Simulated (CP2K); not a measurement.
**SiBrCl3 (SMILES Cl[Si](Cl)(Cl)Br) at HF/cc-pVDZ**

Aim: the energy change on altering one bond length of SiBrCl3 at HF/cc-pVDZ, from 2 runs. 

The results are computed with CP2K 2026.2.

2 further runs of the same task are left out: 1 that didn't finish, 1 set aside as unsound or not needed.

### 1 The system as given

SiBrCl3 has 5 atoms, charge 0, and is taken as a singlet. As SMILES, `Cl[Si](Cl)(Cl)Br`. Geometry: relaxed at PBE0-D4/def2-TZVP.

Bond lengths: Cl1–Si2 2.023 Å, Si2–Cl3 2.023 Å, Si2–Cl4 2.023 Å, Si2–Br5 2.188 Å. Angles: Cl1–Si2–Cl3 109.3°, Cl1–Si2–Cl4 109.3°, Cl1–Si2–Br5 109.7°, Cl3–Si2–Cl4 109.3°, Cl3–Si2–Br5 109.7°, Cl4–Si2–Br5 109.7°.

### 2 A single-point energy at HF/cc-pVDZ

The input, molecule.xyz:

```xyz
5

Cl    -0.852900    -0.217700     1.821600
Si     0.003400    -0.042600    -0.003200
Cl     1.690500    -1.158200    -0.059200
Cl    -1.285700    -0.709700    -1.412800
Br     0.494400     2.054400    -0.387900
```

The input, qs.inp:

```
&GLOBAL
    PROJECT_NAME qs
    RUN_TYPE ENERGY
    PRINT_LEVEL MEDIUM
&END GLOBAL

&FORCE_EVAL
    METHOD QUICKSTEP
    &DFT
        BASIS_SET_FILE_NAME ./cc_pvdz.basis
        POTENTIAL_FILE_NAME POTENTIAL
        CHARGE 0
        MULTIPLICITY 1
        &QS
            METHOD GAPW
            EPS_DEFAULT 1.0E-10
        &END QS
        &MGRID
            CUTOFF 280
            REL_CUTOFF 50
            NGRIDS 4
        &END MGRID
        &POISSON
            PERIODIC NONE
            POISSON_SOLVER MULTIPOLE
        &END POISSON
        &SCF
            SCF_GUESS ATOMIC
            EPS_SCF 1.0E-06
            MAX_SCF 40
            &OT ON
                MINIMIZER CG
                PRECONDITIONER FULL_SINGLE_INVERSE
                LINESEARCH 3PNT
            &END OT
            &OUTER_SCF
                EPS_SCF 1.0E-06
                MAX_SCF 10
            &END OUTER_SCF
        &END SCF
        &XC
            &XC_FUNCTIONAL NONE
            &END XC_FUNCTIONAL
            &HF
                FRACTION 1
                &SCREENING
                    EPS_SCHWARZ 1.0E-10
                    SCREEN_ON_INITIAL_P F
                &END SCREENING
                &INTERACTION_POTENTIAL
                    POTENTIAL_TYPE COULOMB
                &END INTERACTION_POTENTIAL
                &MEMORY
                    MAX_MEMORY 1050
                &END MEMORY
            &END HF
        &END XC
        &PRINT
            &MOMENTS
                PERIODIC F
                REFERENCE COM
                MAX_MOMENT 1
            &END MOMENTS
            &MO_CUBES
                NLUMO 1
                NHOMO -1
                WRITE_CUBE F
            &END MO_CUBES
            &LOWDIN ON
            &END LOWDIN
            &HIRSHFELD OFF
            &END HIRSHFELD
        &END PRINT
    &END DFT
    &SUBSYS
        &CELL
            ABC [angstrom] 10 10.2 10.2
            PERIODIC NONE
        &END CELL
        &TOPOLOGY
            COORD_FILE_NAME molecule.xyz
            COORD_FILE_FORMAT XYZ
            &CENTER_COORDINATES
            &END CENTER_COORDINATES
        &END TOPOLOGY
        &KIND Cl
            BASIS_SET cc-pVDZ
            POTENTIAL ALL
            LEBEDEV_GRID 194
            RADIAL_GRID 100
        &END KIND
        &KIND Si
            BASIS_SET cc-pVDZ
            POTENTIAL ALL
            LEBEDEV_GRID 194
            RADIAL_GRID 100
        &END KIND
        &KIND Br
            BASIS_SET cc-pVDZ
            POTENTIAL ALL
            LEBEDEV_GRID 194
            RADIAL_GRID 100
        &END KIND
    &END SUBSYS
&END FORCE_EVAL
```

On the command line:

```bash
$ OMP_NUM_THREADS=1 cp2k.psmp -i qs.inp > qs.out 2>&1
```

The program printed (excerpt; [...] marks lines left out):

```text
CP2K| version string:                                       CP2K version 2026.2
[...]
 GLOBAL| Method name                                                        CP2K
[...]
 GLOBAL| Run type                                                         ENERGY
[...]
 DFT| Spin restricted Kohn-Sham (RKS) calculation                            RKS
 DFT| Multiplicity                                                             1
[...]
 DFT| Charge                                                                   0
[...]
 QS| Method:                                                                GAPW
[...]
 QS| Density cutoff [a.u.]:                                                140.0
[...]
 QS| Relative density cutoff [a.u.]:                                        25.0
[...]
                             - Atoms:                                          5
[...]
                             - Spherical basis functions:                     99
[...]
 Number of electrons:                                                        100
[...]
     1 OT CG       0.64E-01   94.1     1.17735367     -4173.5184257345 -4.17E+03
[...]
     6 OT CG       0.14E-03    0.7     0.00000099     -4240.0287902624  0.00E+00
  *** SCF run converged in     6 steps ***
[...]
  Overlap energy of the core charge distribution:               0.00000010211030
  Self energy of the core charge distribution:              -1413.31992628085686
  Core Hamiltonian energy:                                  -3034.28024545748394
  Hartree energy:                                             196.05959354357432
  Exchange-correlation energy:                                  0.00000000000000
  Hartree-Fock Exchange energy:                              -192.86773490487531
[...]
                     Mulliken Population Analysis
 #  Atom  Element  Kind  Atomic population                           Net charge
       1     Cl       1         17.216571                             -0.216571
       2     Si       2         13.149612                              0.850388
       3     Cl       1         17.217284                             -0.217284
       4     Cl       1         17.217726                             -0.217726
       5     Br       3         35.198807                             -0.198807
 # Total charge                            100.000000                 -0.000000
[...]
  Dipole moment [Debye]
    X=  0.4037594E-01 Y=  0.1707639E+00 Z= -0.1906689E-01  Total=      0.1765052
[...]
 HOMO - LUMO gap [eV] :   15.217343
 ENERGY| Total FORCE_EVAL ( QS ) energy [hartree]          -4240.028790262354960
[...]
```

Run time: 9.3 min. Hardware: 1 thread of Arm Neoverse N1, shared host; peak memory 0.6 GiB.

### 3 The distorted shape at the same level

The input, molecule.inp:

```
&GLOBAL
   PROJECT molecule
   RUN_TYPE ENERGY
   PRINT_LEVEL MEDIUM
&END

&FORCE_EVAL
   METHOD Quickstep
   &DFT
      BASIS_SET_FILE_NAME ./cc_pvdz.basis
      POTENTIAL_FILE_NAME POTENTIAL
      CHARGE 0
      MULTIPLICITY 1
      &QS
         METHOD GAPW
         EPS_DEFAULT 1.0E-10
      &END
      &MGRID
         CUTOFF 280
         REL_CUTOFF 50
         NGRIDS 4
      &END
      &POISSON
         PERIODIC NONE
         POISSON_SOLVER MULTIPOLE
      &END
      &SCF
         SCF_GUESS ATOMIC
         EPS_SCF 1.0E-07
         MAX_SCF 100
         ADDED_MOS 10
         &DIAGONALIZATION
            ALGORITHM STANDARD
         &END
         &MIXING
            METHOD DIRECT_P_MIXING
            ALPHA 0.4
         &END
      &END
      &XC
         &XC_FUNCTIONAL NONE
         &END
         &HF
            FRACTION 1
            &SCREENING
               EPS_SCHWARZ 1.0E-10
               SCREEN_ON_INITIAL_P F
            &END
            &INTERACTION_POTENTIAL
               POTENTIAL_TYPE COULOMB
            &END
            &MEMORY
               MAX_MEMORY 1050
            &END
         &END
      &END
      &PRINT
         &MOMENTS
            PERIODIC F
            REFERENCE COM
            MAX_MOMENT 1
         &END
         &MO ON
            ENERGIES T
            OCCUPATION_NUMBERS T
            NDIGITS 6
            &EACH
               QS_SCF 0
            &END
            ADD_LAST NUMERIC
         &END
         &LOWDIN ON
         &END
         &HIRSHFELD OFF
         &END
      &END
   &END
   &SUBSYS
      &CELL
         ABC [angstrom] 12 11.6 10.2
         PERIODIC NONE
      &END
      &COORD
         Cl    -2.877418     1.121018     1.888800
         Si    -2.021118     1.296118     0.064000
         Cl     1.690500    -1.158200    -0.059200
         Cl    -3.310218     0.629018    -1.345600
         Br    -1.530118     3.393118    -0.320700
      &END
      &TOPOLOGY
         &CENTER_COORDINATES
         &END
      &END
      &KIND Cl
         BASIS_SET cc-pVDZ
         POTENTIAL ALL
         LEBEDEV_GRID 194
         RADIAL_GRID 100
      &END
      &KIND Si
         BASIS_SET cc-pVDZ
         POTENTIAL ALL
         LEBEDEV_GRID 194
         RADIAL_GRID 100
      &END
      &KIND Br
         BASIS_SET cc-pVDZ
         POTENTIAL ALL
         LEBEDEV_GRID 194
         RADIAL_GRID 100
      &END
   &END
&END
```

On the command line:

```bash
$ OMP_NUM_THREADS=1 cp2k.psmp -i molecule.inp > molecule.out 2>&1
```

The program printed (excerpt; [...] marks lines left out):

```text
CP2K| version string:                                       CP2K version 2026.2
[...]
 GLOBAL| Method name                                                        CP2K
[...]
 GLOBAL| Run type                                                         ENERGY
[...]
 DFT| Spin restricted Kohn-Sham (RKS) calculation                            RKS
 DFT| Multiplicity                                                             1
[...]
 DFT| Charge                                                                   0
[...]
 QS| Method:                                                                GAPW
[...]
 QS| Density cutoff [a.u.]:                                                140.0
[...]
 QS| Relative density cutoff [a.u.]:                                        25.0
[...]
                             - Atoms:                                          5
[...]
                             - Spherical basis functions:                     99
[...]
 Number of electrons:                                                        100
[...]
     1 P_Mix/Diag. 0.40E+00   82.3     1.02518732     -4240.2431403099 -4.24E+03
[...]
    27 DIIS/Diag.  0.17E-07    0.9     0.00000010     -4239.8041167751  9.09E-13
  *** SCF run converged in    27 steps ***
[...]
  Overlap energy of the core charge distribution:               0.00000008936128
  Self energy of the core charge distribution:              -1413.31992628085686
  Core Hamiltonian energy:                                  -3034.60170140297441
  Hartree energy:                                             196.43405684374704
  Exchange-correlation energy:                                  0.00000000000000
  Hartree-Fock Exchange energy:                              -192.61973368108181
[...]
                     Mulliken Population Analysis
 #  Atom  Element  Kind  Atomic population                           Net charge
       1     Cl       1         17.109197                             -0.109197
       2     Si       2         13.149410                              0.850590
       3     Cl       1         17.577996                             -0.577996
       4     Cl       1         17.108503                             -0.108503
       5     Br       3         35.054894                             -0.054894
 # Total charge                            100.000000                 -0.000000
[...]
 ENERGY| Total FORCE_EVAL ( QS ) energy [hartree]          -4239.804116775113471
[...]
```

Run time: 1.8 min. Hardware: 1 thread of Arm Neoverse N1, shared host; peak memory 0.71 GiB.

### 4 Results

Level: HF/cc-pVDZ.

| quantity | value |
| --- | --- |
| first shape: total energy | -4240.02879 Eh |
| first shape: dipole moment | 0.18 D |
| first shape: HOMO energy | -12.06 eV |
| first shape: LUMO energy | 3.16 eV |
| first shape: HOMO–LUMO gap | 15.22 eV |
| distorted shape: total energy | -4239.80412 Eh |
| distorted shape: dipole moment | 11.76 D |
| distorted shape: HOMO energy | -8.23 eV |
| distorted shape: LUMO energy | -3.75 eV |
| distorted shape: HOMO–LUMO gap | 4.48 eV |
| energy change with the Si2–Cl3 bond stretched from 2.023 to 4.451 Å | 6.114 eV |

**Reading.** One bond (distorted shape) is far stretched, which a spin-restricted single reference describes badly; a broken-symmetry solution may lie lower. With the Si2–Cl3 bond stretched from 2.023 to 4.451 Å the energy rises by 6.11 eV (141 kcal/mol). The first shape isn't relaxed at this level, so the change isn't measured from a minimum. A restricted reference can't describe the breaking bond well at this length.
